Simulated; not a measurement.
# NaB3: a trial structure relaxed

Aim: relax NaB3 from this start, A15 type (Pm-3n, No. 223), and see where it ends.

Computed with an electronic-structure code (DFT PBE, scalar-relativistic, plane waves, PAW, unless a step's input says otherwise).

## Step 1: The starting structure

The structure is cubic, space group Pm-3n (No. 223). The conventional cell has a = 4.365 Å, b = 4.365 Å, c = 4.365 Å, α = 90.00°, β = 90.00°, γ = 90.00°. Na (site symmetry m-3) has 12 B at 2.44 Å as nearest neighbours. B (site symmetry -4m2) has 2 B at 2.18 Å and 4 Na at 2.44 Å as nearest neighbours.

As a file:

```
Na B
1.0
     4.36549    0.00000    0.00000
     0.00000    4.36549    0.00000
     0.00000    0.00000    4.36549
Na B
2 6
Direct
  0.00000 0.00000 0.00000
  0.50000 0.50000 0.50000
  0.00000 0.50000 0.25000
  0.00000 0.50000 0.75000
  0.25000 0.00000 0.50000
  0.75000 0.00000 0.50000
  0.50000 0.75000 0.00000
  0.50000 0.25000 0.00000
```

## Step 2: Probe: one point at the start

Contents of input.yaml:

```yaml
crystal:
  lattice:
    - [4.3654898032, 0.0, 0.0]
    - [0.0, 4.3654898032, 0.0]
    - [0.0, 0.0, 4.3654898032]
  atoms:
    - { symbol: Na, position: [0.0, 0.0, 0.0] }
    - { symbol: Na, position: [0.5, 0.5, 0.5] }
    - { symbol: B, position: [0.0, 0.5, 0.25] }
    - { symbol: B, position: [0.0, 0.5, 0.75] }
    - { symbol: B, position: [0.25, 0.0, 0.5] }
    - { symbol: B, position: [0.75, 0.0, 0.5] }
    - { symbol: B, position: [0.5, 0.75, 0.0] }
    - { symbol: B, position: [0.5, 0.25, 0.0] }
basis:
  ecutwfc: 420
kpoints:
  mp_grid: { grid: [4, 4, 4] }
hamiltonian:
  xc: pbe
scf:
  occupations: { method: gaussian, width: 0.1 }
  lower_state_search: "off"
output:
  forces: true
  stress: true
  eigenvalues: true
```

The run is started by

```sh
> dft run input.yaml --threads 1 --pin off --max-ram 2560MiB --backend cpu --events-out ev --progress --plain --runs-dir out
```

Standard output, shortened:

```text
[...]
SCF converged after 6 iterations
Free energy (F): -3891.711580 eV
[...]
E sigma→0 (E₀):  -3891.695810 eV
Entropy (-TS):   -0.031538 eV (-3.942 meV/atom)
Fermi energy:    6.997766 eV
[...]
--- Forces (eV/Å), atoms counted from 1 ---
  atom   1  Na     0.00000000     0.00000000     0.00000000
  atom   2  Na     0.00000000    -0.00000000     0.00000000
  atom   3  B      0.00000000    -0.00000000     0.00000000
  atom   4  B      0.00000000     0.00000000     0.00000000
  atom   5  B     -0.00000000     0.00000000     0.00000000
  atom   6  B     -0.00000000    -0.00000000     0.00000000
  atom   7  B     -0.00000000     0.00000000     0.00000000
  atom   8  B      0.00000000    -0.00000000     0.00000000
[...]
--- Stress (GPa, compression-positive) ---
       -3.379651      -0.000000       0.000000
       -0.000000      -3.379651       0.000000
        0.000000       0.000000      -3.379651
  P = ⅓ Tr σ = -3.3797 GPa (-33.797 kbar)
--- Band table (eV; the first three rows and the last of 10) ---
  k-point 0: bands = ["-43.6327", "-43.6290", "-15.6506", "-15.6506", "-15.6506", "-15.6062", "-15.6062", "-15.6062", "-4.3357", "0.6694", "0.6694", "2.6620", "2.6620", "2.6620", "5.1636", "5.4667", "5.4667", "7.9040", "7.9040", "7.9040", "8.1812", "8.1812", "8.1812", "10.3941", [...]
[...]
```

Run time: 2.4 s. Hardware: 1 thread of Intel Xeon Platinum 8259CL at 2.50GHz (Skylake/Cascade Lake), shared host; peak memory 0.37 GiB.

The probe gives pressure -3.4 GPa, largest force 0.00 eV/Å, gap on this mesh none (metal). The gap decides the next run's mesh: 8×8×8 points.

## Step 3: Full relaxation

Edit input.yaml of step 2 so:

```diff
@@ -17,3 +17,3 @@
 kpoints:
-  mp_grid: { grid: [4, 4, 4] }
+  mp_grid: { grid: [8, 8, 8] }
 hamiltonian:
@@ -22,3 +22,2 @@
   occupations: { method: gaussian, width: 0.1 }
-  lower_state_search: "off"
 output:
@@ -27 +26,6 @@
   eigenvalues: true
+relax:
+  adjacent_minimum: "off"
+  f_tol: 0.01
+  max_steps: 80
+  cell: { stress_tol: 0.05 }
```

The run is started by

```sh
> dft run input.yaml --threads 1 --pin off --max-ram 2560MiB --backend cpu --events-out ev --progress --plain --runs-dir out
```

Standard output:

```text
Warning: RAYON_NUM_THREADS=1 ignored (pool sized by the plan → 1); use --threads N
Engine: dft, x86_64-unknown-linux-gnu
Pseudopotentials: kind: paw
Pseudopotential: Na, paw, valence charge 9, recommended cutoff 420 eV (normal), Na.paw
Pseudopotential: B, paw, valence charge 3, recommended cutoff 420 eV (normal), B.paw
Functional definition: PBE
  parameter kappa = 0.804
  parameter beta = 0.06672455060314922
  exchange = pbe_x(kappa = kappa, mu = beta*pi^2/3)
  correlation = pbe_c(beta = beta)
Crystal: 8 atoms, lattice volume = 83.195 Å³
Basis set: ecut = 420 eV, 1647 PW (Γ), exchange–correlation on 60×60×60 points (8 copies of the dense FFT grid, shifted against one another)
Bands: 26, of which v1, the nominal top of the filled ones, is band 18 counted from 1 (17 counted from 0)
Symmetry: 48 space group operations
Space group: Pm-3n (ITA 223), of the structure as read, at distance tolerance 4.4e-5 Å
k-points: 35 of 512
Non-local potential: Na, projectors of the file, l = 0: 3, l = 1: 2, l = 2: 1
Non-local potential: B, projectors of the file, l = 0: 2, l = 1: 2, l = 2: 1
PAW form: soft (Blöchl's): semilocal exchange-correlation on the pseudo side does not see the compensation charge
PAW one-centre angular grid: Na, 110 points (default); XC on 64 Gauss nodes
PAW one-centre angular grid: B, 110 points (default); XC on 64 Gauss nodes
Initial density: superposition of atomic densities (neutral atoms: chi_scale 0, normalization atom), corrected by the library's trained network
Initial wavefunctions: pseudopotential atomic-orbital guess
Functional: x = pbe(κ = 0.804, μ = 0.2195149727645171), c = pbe(β = 0.06672455060314922)
SCF iter   1: F=—  HF=-3891.828293 eV  |F-HF|=—  |Δ(HF+E_count)|=         —  Δρ=3.78e-3  dr2=9.66e-3  ethr=1.77e-3  ⟨swp⟩=5.1  Hψ=3600  notcnv=0
preconditioner: auto → Kerker (q_TF=auto, 2.373 Å⁻¹)  [metal: Δε(μ)=0.042 eV  Ē_g=14.100 eV  σ=0.100 eV  W_gap=0.23  n_scr=18 (ndim 8)  ℏωp=23.0 eV  f_vac=0.000  D(μ)=3.42/eV (n_scr^D=26)]
SCF iter   2: F=—  HF=-3891.824554 eV  |F-HF|=—  |Δ(HF+E_count)|=   3.74e-3  Δρ=1.57e-3  dr2=2.70e-3  ethr=2.68e-5  ⟨swp⟩=2.1  Hψ=1563  notcnv=0
SCF iter   3: F=—  HF=-3891.824160 eV  |F-HF|=—  |Δ(HF+E_count)|=   3.94e-4  Δρ=7.86e-4  dr2=8.26e-4  ethr=7.51e-6  ⟨swp⟩=1.0  Hψ=820  notcnv=0
SCF iter   4: F=—  HF=-3891.823806 eV  |F-HF|=—  |Δ(HF+E_count)|=   3.53e-4  Δρ=1.62e-4  dr2=1.46e-5  ethr=2.30e-6  ⟨swp⟩=2.1  Hψ=1185  notcnv=0
SCF iter   5: F=—  HF=-3891.823503 eV  |F-HF|=—  |Δ(HF+E_count)|=   3.03e-4  Δρ=1.63e-5  dr2=1.05e-7  ethr=4.04e-8  ⟨swp⟩=2.0  Hψ=1447  notcnv=0
SCF iter   6: F=-3891.823504 eV  HF=-3891.823504 eV  |F-HF|=1.76e-9  |Δ(HF+E_count)|=   1.41e-7  Δρ=2.42e-6  dr2=2.80e-9  ethr=2.78e-10  ⟨swp⟩=6.4  Hψ=3235  notcnv=0
SCF 1 converged in 6 iterations: F = -3891.823504 eV  dr2 = 2.80e-9
relax step   1: F+E_penalty+E_count = -3891.82350354 eV  Δ(F+E_penalty+E_count) = +0.000e0 eV  max|allowed force component| = 1.021e-16 eV/Å  Δτ_max = 0.0000 Å  P = -3.373 GPa  Ω = 83.195 Å³  (6 SCF iters, dr2 threshold 1.00e-7 eV, accepted)
Crystal: 8 atoms, lattice volume = 81.141 Å³
Basis set: ecut = 420 eV, 1575 PW (Γ), exchange–correlation on 60×60×60 points (8 copies of the dense FFT grid, shifted against one another)
Initial density: handed on by an earlier stage of this run
Initial wavefunctions: those handed on with the density
iter 1 solved again at ethr=3.08e-6 eV; its pass at ethr=3.10e-3 eV (dr2=1.11e-3 eV) is discarded
SCF iter   1: F=—  HF=-3891.856797 eV  |F-HF|=—  |Δ(HF+E_count)|=         —  Δρ=1.16e-3  dr2=1.13e-3  ethr=3.08e-6  ⟨swp⟩=2.1  Hψ=4937  notcnv=0
preconditioner: auto → Kerker (q_TF=auto, 2.383 Å⁻¹)  [metal: Δε(μ)=0.029 eV  Ē_g=14.105 eV  σ=0.100 eV  W_gap=0.16  n_scr=18 (ndim 8)  ℏωp=23.3 eV  f_vac=0.000  D(μ)=3.39/eV (n_scr^D=26)]
SCF iter   2: F=—  HF=-3891.856482 eV  |F-HF|=—  |Δ(HF+E_count)|=   3.15e-4  Δρ=7.01e-4  dr2=4.74e-4  ethr=3.08e-6  ⟨swp⟩=1.0  Hψ=910  notcnv=0
SCF iter   3: F=—  HF=-3891.855982 eV  |F-HF|=—  |Δ(HF+E_count)|=   5.00e-4  Δρ=1.22e-4  dr2=1.65e-5  ethr=1.32e-6  ⟨swp⟩=2.1  Hψ=1241  notcnv=0
SCF iter   4: F=—  HF=-3891.855976 eV  |F-HF|=—  |Δ(HF+E_count)|=   6.17e-6  Δρ=4.65e-5  dr2=2.66e-6  ethr=4.60e-8  ⟨swp⟩=2.2  Hψ=1538  notcnv=0
SCF iter   5: F=-3891.855975 eV  HF=-3891.855975 eV  |F-HF|=2.16e-8  |Δ(HF+E_count)|=   1.19e-6  Δρ=1.03e-5  dr2=6.86e-8  ethr=2.22e-9  ⟨swp⟩=5.0  Hψ=3646  notcnv=0
SCF 2 converged in 5 iterations: F = -3891.855975 eV  dr2 = 6.86e-8
relax step   2: F+E_penalty+E_count = -3891.85597479 eV  Δ(F+E_penalty+E_count) = -3.247e-2 eV  max|allowed force component| = 1.076e-16 eV/Å  Δτ_max = 0.0000 Å  P = -1.392 GPa  Ω = 81.141 Å³  energy of the carried Pulay correction = +1.624e-3 eV  (5 SCF iters, dr2 threshold 8.00e-7 eV, accepted)
Crystal: 8 atoms, lattice volume = 79.757 Å³
Basis set: ecut = 420 eV, 1551 PW (Γ), exchange–correlation on 60×60×60 points (8 copies of the dense FFT grid, shifted against one another)
iter 1 solved again at ethr=1.60e-6 eV; its pass at ethr=3.10e-3 eV (dr2=5.77e-4 eV) is discarded
SCF iter   1: F=—  HF=-3891.863316 eV  |F-HF|=—  |Δ(HF+E_count)|=         —  Δρ=8.30e-4  dr2=5.86e-4  ethr=1.60e-6  ⟨swp⟩=2.0  Hψ=4695  notcnv=0
preconditioner: auto → Kerker (q_TF=auto, 2.390 Å⁻¹)  [metal: Δε(μ)=0.009 eV  Ē_g=14.216 eV  σ=0.100 eV  W_gap=0.05  n_scr=18 (ndim 8)  ℏωp=23.5 eV  f_vac=0.000  D(μ)=3.37/eV (n_scr^D=26)]
SCF iter   2: F=—  HF=-3891.862839 eV  |F-HF|=—  |Δ(HF+E_count)|=   4.77e-4  Δρ=5.06e-4  dr2=2.50e-4  ethr=1.60e-6  ⟨swp⟩=1.0  Hψ=910  notcnv=0
SCF iter   3: F=—  HF=-3891.862741 eV  |F-HF|=—  |Δ(HF+E_count)|=   9.85e-5  Δρ=9.22e-5  dr2=8.65e-6  ethr=6.94e-7  ⟨swp⟩=2.0  Hψ=1246  notcnv=0
SCF iter   4: F=—  HF=-3891.862737 eV  |F-HF|=—  |Δ(HF+E_count)|=   3.14e-6  Δρ=3.48e-5  dr2=1.41e-6  ethr=2.40e-8  ⟨swp⟩=2.2  Hψ=1544  notcnv=0
SCF iter   5: F=-3891.862737 eV  HF=-3891.862737 eV  |F-HF|=1.31e-8  |Δ(HF+E_count)|=   6.17e-7  Δρ=7.13e-6  dr2=3.64e-8  ethr=2.22e-9  ⟨swp⟩=5.1  Hψ=3608  notcnv=0
SCF 3 converged in 5 iterations: F = -3891.862737 eV  dr2 = 3.64e-8
relax step   3: F+E_penalty+E_count = -3891.86273685 eV  Δ(F+E_penalty+E_count) = -6.762e-3 eV  max|allowed force component| = 1.388e-16 eV/Å  Δτ_max = 0.0000 Å  P = +0.109 GPa  Ω = 79.757 Å³  energy of the carried Pulay correction = +2.742e-3 eV  (5 SCF iters, dr2 threshold 8.00e-7 eV, accepted)
Crystal: 8 atoms, lattice volume = 79.855 Å³
iter 1 solved again at ethr=8.89e-9 eV; its pass at ethr=3.10e-3 eV (dr2=3.20e-6 eV) is discarded
SCF iter   1: F=—  HF=-3891.863006 eV  |F-HF|=—  |Δ(HF+E_count)|=         —  Δρ=6.21e-5  dr2=3.26e-6  ethr=8.89e-9  ⟨swp⟩=2.2  Hψ=4499  notcnv=0
preconditioner: auto → Kerker (q_TF=auto, 2.389 Å⁻¹)  [metal: Δε(μ)=0.008 eV  Ē_g=14.218 eV  σ=0.100 eV  W_gap=0.05  n_scr=18 (ndim 8)  ℏωp=23.5 eV  f_vac=0.000  D(μ)=3.37/eV (n_scr^D=26)]
SCF iter   2: F=—  HF=-3891.862690 eV  |F-HF|=—  |Δ(HF+E_count)|=   3.16e-4  Δρ=3.89e-5  dr2=1.35e-6  ethr=8.89e-9  ⟨swp⟩=2.0  Hψ=1537  notcnv=0
SCF iter   3: F=—  HF=-3891.862689 eV  |F-HF|=—  |Δ(HF+E_count)|=   4.88e-7  Δρ=7.23e-6  dr2=4.66e-8  ethr=3.74e-9  ⟨swp⟩=2.1  Hψ=1295  notcnv=0
SCF iter   4: F=-3891.862689 eV  HF=-3891.862689 eV  |F-HF|=4.76e-9  |Δ(HF+E_count)|=   1.01e-8  Δρ=3.20e-6  dr2=8.81e-9  ethr=8.18e-11  ⟨swp⟩=4.0  Hψ=2615  notcnv=0
SCF 4 converged in 4 iterations: F = -3891.862689 eV  dr2 = 8.81e-9
relax step   4: F+E_penalty+E_count = -3891.86268924 eV  Δ(F+E_penalty+E_count) = +4.762e-5 eV  max|allowed force component| = 2.294e-16 eV/Å  Δτ_max = 0.0000 Å  P = -0.003 GPa  Ω = 79.855 Å³  energy of the carried Pulay correction = +2.662e-3 eV  (4 SCF iters, dr2 threshold 2.94e-8 eV, accepted)
Initial wavefunctions: pseudopotential atomic-orbital guess (no wavefunctions were taken with the density)
iter 1 solved again at ethr=1.29e-7 eV; its pass at ethr=3.10e-3 eV (dr2=4.63e-5 eV) is discarded
SCF iter   1: F=—  HF=-3891.860611 eV  |F-HF|=—  |Δ(HF+E_count)|=         —  Δρ=6.87e-5  dr2=4.32e-7  ethr=1.29e-7  ⟨swp⟩=3.0  Hψ=5570  notcnv=0
SCF iter   2: F=—  HF=-3891.860300 eV  |F-HF|=—  |Δ(HF+E_count)|=   3.11e-4  Δρ=3.62e-5  dr2=1.06e-7  ethr=1.20e-9  ⟨swp⟩=2.0  Hψ=1541  notcnv=0
SCF iter   3: F=—  HF=-3891.860301 eV  |F-HF|=—  |Δ(HF+E_count)|=   1.04e-6  Δρ=8.34e-6  dr2=6.48e-9  ethr=2.95e-10  ⟨swp⟩=2.0  Hψ=1260  notcnv=0
SCF iter   4: F=—  HF=-3891.860301 eV  |F-HF|=—  |Δ(HF+E_count)|=   4.93e-8  Δρ=8.41e-7  dr2=2.80e-10  ethr=1.80e-11  ⟨swp⟩=2.0  Hψ=1470  notcnv=0
SCF iter   5: F=-3891.860301 eV  HF=-3891.860301 eV  |F-HF|=5.00e-12  |Δ(HF+E_count)|=  1.29e-10  Δρ=1.10e-7  dr2=8.40e-12  ethr=1.00e-12  ⟨swp⟩=4.0  Hψ=2651  notcnv=0
SCF 5 converged in 5 iterations: F = -3891.860301 eV  dr2 = 8.40e-12
relax step   5: F+E_penalty+E_count = -3891.86030125 eV  Δ(F+E_penalty+E_count) = +2.388e-3 eV  max|allowed force component| = 2.362e-16 eV/Å  Δτ_max = 0.0000 Å  P = -0.035 GPa  Ω = 79.855 Å³  stress off target by 3.51e-2 GPa  SCF on the basis re-selected at this cell (its energy is not comparable with the rows above)  (5 SCF iters)
basis re-selected at this cell: Δ(F+E_penalty+E_count) = +2.388e-3 eV, ΔP = -0.032 GPa vs the last step (what re-selecting the basis moved, of the pressure what is left beyond the Pulay correction that the steps carried, after the strain that the cell walked since its last selection, with what the two solves' SCF thresholds leave and, on support functions, any second-order correction that the steps lacked; it is no measure of the basis error at this ecutwfc). This SCF's stress stands 3.51e-2 GPa from its target on what of the cell is left free (relax.cell.stress_tol is 5.00e-2 GPa) and its largest allowed force component is 2.36e-16 eV/Å (relax.f_tol is 1.00e-2 eV/Å): within both
SCF converged after 5 iterations
Free energy (F): -3891.860301 eV
Harris-Foulkes:  -3891.860301 eV  (|F-HF|=5.00e-12)
Internal energy: -3891.843445 eV  (E = F + TS)
E sigma→0 (E₀):  -3891.851873 eV
Entropy (-TS):   -0.016856 eV (-2.107 meV/atom)
Fermi energy:    7.548718 eV
--- Per-component energies (eV) ---
  E_band       = -295.820808
  E_kinetic    = 481.968131
  E_local      = -2531.974654  (includes V_loc(G=0)·N_el)
  E_nonlocal   = 315.352634
  E_hartree    = 920.697646
  E_xc         = -257.051155
  E_vxc        = -311.450764  (∫ρ·V_xc dr)
  E_paw        = -995.240605  (= ΣΔE_a)
  E_vpaw       = -91.111534  (= ΣTr[D̂ρ^β])
  E_aug_tail   = -0.000013  (compensation charges beyond the density's cutoff)
  E_ewald      = -1825.595431
  E_smearing   = -0.016856  (= −TS)
  E_closure    = 0.000000  (closes the sum)
  Σ components = -3891.860301   (vs F -3891.860301, Δ=0.00e0)
--- Forces (eV/Å), atoms counted from 1 ---
  atom   1  Na    -0.00000000    -0.00000000    -0.00000000
  atom   2  Na    -0.00000000    -0.00000000     0.00000000
  atom   3  B      0.00000000    -0.00000000     0.00000000
  atom   4  B     -0.00000000     0.00000000    -0.00000000
  atom   5  B     -0.00000000     0.00000000    -0.00000000
  atom   6  B      0.00000000    -0.00000000     0.00000000
  atom   7  B     -0.00000000    -0.00000000     0.00000000
  atom   8  B      0.00000000    -0.00000000    -0.00000000
  max |Σ_I F_I| component: 1.30e-16 eV/Å
--- Stress (GPa, compression-positive) ---
       -0.035072      -0.000000       0.000000
       -0.000000      -0.035072       0.000000
        0.000000       0.000000      -0.035072
  P = ⅓ Tr σ = -0.0351 GPa (-0.351 kbar)
--- Band table (eV; the first three rows and the last of 35) ---
  k-point 0: bands = ["-43.1908", "-43.1863", "-15.2220", "-15.2220", "-15.2220", "-15.1697", "-15.1697", "-15.1697", "-4.1671", "0.9776", "0.9776", "2.9913", "2.9913", "2.9913", "5.5256", "5.8890", "5.8890", "8.5121", "8.5121", "8.5121", "8.6063", "8.6063", "8.6063", "10.9436", "10.9436", "10.9436"]
  k-point 1: bands = ["-43.1906", "-43.1864", "-15.2226", "-15.2198", "-15.2198", "-15.1745", "-15.1715", "-15.1715", "-4.0548", "0.4370", "1.0721", "3.0821", "3.0821", "3.3371", "5.3505", "5.8510", "5.8911", "7.4802", "7.4802", "8.7077", "9.1958", "9.3600", "9.3600", "10.8097", "11.3685", "11.3685"]
  k-point 2: bands = ["-43.1901", "-43.1869", "-15.2234", "-15.2138", "-15.2138", "-15.1868", "-15.1768", "-15.1768", "-3.7221", "-0.5573", "1.3541", "3.3513", "3.3513", "3.7150", "4.5528", "5.7174", "6.3962", "6.3962", "6.8447", "9.0084", "9.8426", "9.8426", "10.4501", "10.5385", "11.7178", "12.0194"]
  k-point 34: bands = ["-43.1881", "-43.1881", "-15.2108", "-15.2108", "-15.2108", "-15.2108", "-15.2108", "-15.2108", "0.3392", "0.3392", "0.3392", "0.3392", "0.3392", "0.3392", "3.6445", "3.6445", "11.3480", "11.3480", "11.3480", "11.3480", "11.3480", "11.3480", "11.7129", "11.7129", "11.7129", "11.7129"]
--- Relaxed structure (4 steps of the walk, 4 accepted, 1 SCFs on fresh bases) ---
  F+E_penalty+E_count = -3891.86030125 eV   max|allowed force component| = 2.362e-16 eV/Å   (the final SCF, on the basis selected at the relaxed cell)
  cell:  # Å, volume = 79.8554 Å³
    - [4.306271796227601, -5.135813185032629e-34, 9.62964972193618e-34]
    - [-5.135813185032629e-34, 4.306271796227601, -6.419766481290786e-35]
    - [9.62964972193618e-34, -6.419766481290786e-35, 4.306271796227601]
  atoms:
    - { symbol: Na, position: [4.331293695971213e-35, 1.978378712058999e-34, 3.676429662362834e-36] }
    - { symbol: Na, position: [0.5, 0.5, 0.5] }
    - { symbol: B, position: [-9.914871245684762e-35, 0.5, 0.25] }
    - { symbol: B, position: [-1.2488372009338745e-34, 0.5, 0.7500000000000001] }
    - { symbol: B, position: [0.25, -3.880931062331765e-34, 0.5] }
    - { symbol: B, position: [0.7500000000000001, 1.119013278481687e-34, 0.5] }
    - { symbol: B, position: [0.5, 0.7500000000000001, -5.147001527307963e-35] }
    - { symbol: B, position: [0.5, 0.25, 7.352859324725699e-36] }
```

Wall time 34 s (1 thread of Intel Xeon Platinum 8259CL at 2.50GHz (Skylake/Cascade Lake), shared host); peak memory 0.42 GiB.

Step by step:

```
step  energy from step 1 (eV/cell)  largest force component (eV/Å)  pressure (GPa)  volume (Å³)
   1                        0.0000                          0.0000           -3.37        83.20
   2                       -0.0325                          0.0000           -1.39        81.14
   3                       -0.0392                          0.0000            0.11        79.76
   4                       -0.0392                          0.0000            0.00        79.86
   5                       -0.0368                          0.0000           -0.04        79.86
```

Step 1 is the start. Step 5 repeats the geometry before it on a plane-wave basis chosen anew for that cell, so its energy need not be comparable with the rows above.

|  | before | after | change |
| --- | --- | --- | --- |
| a (Å) | 4.365 | 4.306 | -1.4 % |
| b (Å) | 4.365 | 4.306 | -1.4 % |
| c (Å) | 4.365 | 4.306 | -1.4 % |
| volume (Å³/atom) | 10.40 | 9.98 | -4.0 % |
| shortest distance (Å) | 2.183 | 2.153 | -1.4 % |
| space group (0.01 Å) | Pm-3n | Pm-3n | same |

Forces and stress were held to the start's 48 operations: a distortion of lower symmetry was not tested.

## Step 4: Changed: dispersion d3bj

Edit input.yaml of step 3 so:

```diff
@@ -2,5 +2,5 @@
   lattice:
-    - [4.3654898032, 0.0, 0.0]
-    - [0.0, 4.3654898032, 0.0]
-    - [0.0, 0.0, 4.3654898032]
+    - [4.3062717962, 0.0, 0.0]
+    - [0.0, 4.3062717962, 0.0]
+    - [0.0, 0.0, 4.3062717962]
   atoms:
@@ -20,2 +20,3 @@
   xc: pbe
+  dispersion: d3bj
 scf:
@@ -24,8 +25,3 @@
   forces: true
+  eigenvalues: true
   stress: true
-  eigenvalues: true
-relax:
-  adjacent_minimum: "off"
-  f_tol: 0.01
-  max_steps: 80
-  cell: { stress_tol: 0.05 }
```

The run is started by

```sh
> dft run input.yaml --threads 1 --pin off --max-ram 2560MiB --backend cpu --events-out ev --progress --plain --runs-dir out
```

Standard output, shortened:

```text
Warning: RAYON_NUM_THREADS=1 ignored (pool sized by the plan → 1); use --threads N
[...]
[... 4 set-up lines as earlier in the session ...]
[...]
Crystal: 8 atoms, lattice volume = 79.855 Å³
[...]
  atom   5  B     -0.00000000     0.00000000     0.00000000
  atom   6  B      0.00000000    -0.00000000     0.00000000
  atom   7  B     -0.00000000    -0.00000000     0.00000000
  atom   8  B      0.00000000     0.00000000     0.00000000
[...]
--- Stress (GPa, compression-positive) ---
       -3.617628       0.000000       0.000000
        0.000000      -3.617628       0.000000
        0.000000       0.000000      -3.617628
  P = ⅓ Tr σ = -3.6176 GPa (-36.176 kbar)
--- Band table (eV; the first three rows and the last of 35) ---
[... band rows left out ...]
[...]
```

Run time: 5.2 s. Hardware: 1 thread of Intel Xeon Platinum 8259CL at 2.50GHz (Skylake/Cascade Lake), shared host; peak memory 0.4 GiB.

```
    run     ending                                     energy change  pressure (GPa)  gap (eV)  force (eV/Å)  cycles   time
 step 3  converged                                                 0             0.0      0.00          0.00       -   34 s
variant  converged  -219.1 meV/atom (offset of the dispersion model)            -3.6      0.00          0.00       6  5.2 s
```

Changing the dispersion term moves the energy by -219.1 meV/atom, and the pressure goes from 0.0 to -3.6 GPa. The dispersion term adds attraction between atoms and pulls the pressure down.

(Continued in part 2 of 3.)
